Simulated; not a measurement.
# C2H2Br2S: vertical energies of changing the electron count, by script

What does it cost to change the electron count of C2H2Br2S? The task is vertical energies of changing the electron count, for C2H2Br2S. SMILES: S=CC(Br)Br.

Computed with the Python package of the program. Level of theory: r2SCAN/def2-SVPD.

### 1 The system

Bond lengths: S1–C2 1.642 Å, C2–C3 1.500 Å, C3–Br4 1.929 Å, C3–Br5 1.917 Å, C2–H6 1.112 Å, C3–H7 1.154 Å. Angles: S1–C2–C3 125.3°, S1–C2–H6 119.3°, C3–C2–H6 115.4°, C2–C3–Br4 112.0°, C2–C3–Br5 112.3°, C2–C3–H7 107.2°, Br4–C3–Br5 116.3°, Br4–C3–H7 102.0°, Br5–C3–H7 105.9°.

The script holds or builds the structure itself.

### 2 The script

Input file c2h2br2s_ip.py:

```python
'''Removing and adding an electron on C2H2Br2S at fixed geometry.'''

import dft as az


def energy(molecule, charge=0, unpaired=0):
    calc = molecule.calculation().basis(gaussian='def2-SVPD').functional('r2scan')
    if charge:
        calc = calc.charge(charge)
    if unpaired:
        calc = calc.spin('collinear', total=unpaired)
    report = calc.run().report
    if report['published_state_doubts']:
        print('  doubts:', report['published_state_doubts'])
    return report['free_energy_ev']

GEOMETRY = '''
S    -1.95010   -0.31440    1.03000
C    -0.37340    0.09270    0.81760
C     0.37960   -0.00620   -0.47560
Br    0.58590   -1.83530   -1.05210
Br   -0.26590    1.23010   -1.79120
H     0.21490    0.46340    1.68560
H     1.47030    0.30170   -0.26000
'''

geometry = az.Crystal.molecule()
for line in GEOMETRY.strip().splitlines():
    symbol, *xyz = line.split()
    geometry = geometry.atom(symbol, [float(v) for v in xyz])

# delta-SCF style differences, no relaxation
parent = energy(geometry, 0, 0)
cation = energy(geometry, 1, 1)
print(f'E(N)   = {parent:.5f} eV')
print(f'E(N-1) = {cation:.5f} eV  (1 unpaired)')
print(f'vertical ionisation energy {cation - parent:.3f} eV')
anion = energy(geometry, -1, 1)
print(f'E(N+1) = {anion:.5f} eV  (1 unpaired)')
print(f'vertical electron affinity {parent - anion:.3f} eV' + ('' if anion < parent else ' (unbound in this basis)'))
print(f'fundamental gap IP - EA = {cation + anion - 2 * parent:.3f} eV')
```

### 3 The calls as engine input

The engine receives this input (first run):

```yaml
crystal:
  periodic: [false, false, false]
  atoms:
    - { symbol: S, position_ang: [-1.9501, -0.3144, 1.03] }
    - { symbol: C, position_ang: [-0.3734, 0.0927, 0.8176] }
    - { symbol: C, position_ang: [0.3796, -0.0062, -0.4756] }
    - { symbol: Br, position_ang: [0.5859, -1.8353, -1.0521] }
    - { symbol: Br, position_ang: [-0.2659, 1.2301, -1.7912] }
    - { symbol: H, position_ang: [0.2149, 0.4634, 1.6856] }
    - { symbol: H, position_ang: [1.4703, 0.3017, -0.26] }
basis:
  gaussian:
    orbitals: def2-SVPD
hamiltonian:
  xc: r2scan
```

### 4 Launch

Run with:

```
> python c2h2br2s_ip.py
```

What it wrote:

```text
E(N)   = -153009.49648 eV
E(N-1) = -153000.36652 eV  (1 unpaired)
vertical ionisation energy 9.130 eV
E(N+1) = -153011.09981 eV  (1 unpaired)
vertical electron affinity 1.603 eV
fundamental gap IP - EA = 7.527 eV
```

Wall time 3.2 min (1 thread of Arm Neoverse V1, shared host); peak memory 0.5 GiB.

### 5 Inputs of later runs

The engine's inputs for the other runs:

Run 2, against run 1:

```diff
@@ -15,0 +16,4 @@
+magnetization:
+  spin_polarized: true
+  initial_magnetization: 1.0
+total_charge: 1.0
```

Run 3, against run 1:

```diff
@@ -15,0 +16,4 @@
+magnetization:
+  spin_polarized: true
+  initial_magnetization: 1.0
+total_charge: -1.0
```

### 6 What each run gave

From the records of these 3 runs:

```tsv
run	system	unpaired or total moment	energy (eV)	<S²>	SCF cycles	CPU time (s)
1	C2H2Br2S	not set	-153009.4965	0.00	19	17
2	C2H2Br2S, charge +1	1	-153000.3665	0.77	119	130
3	C2H2Br2S, charge -1	1	-153011.0998	0.76	25	40
```

Totals carry meaning only in balanced differences at one level of theory.

### 7 Results

| quantity | value |
| --- | --- |
| vertical ionisation energy | 9.130 eV |
| vertical electron affinity | 1.603 eV |
| runs compared | 3 |

**Reading.** The ionisation energy is a difference of two total energies at the neutral geometry. The anion lies below the neutral molecule at this geometry. At this unrelaxed geometry removing an electron costs 9.13 eV and adding one releases 1.60 eV. The geometry is a force-field or estimated start, not a minimum of this method, and the basis set is short of its limit. All parts are taken at fixed geometry, without zero-point energy. At an unrelaxed start these energies can be a whole eV from those at the minimum, and a small affinity can change sign.
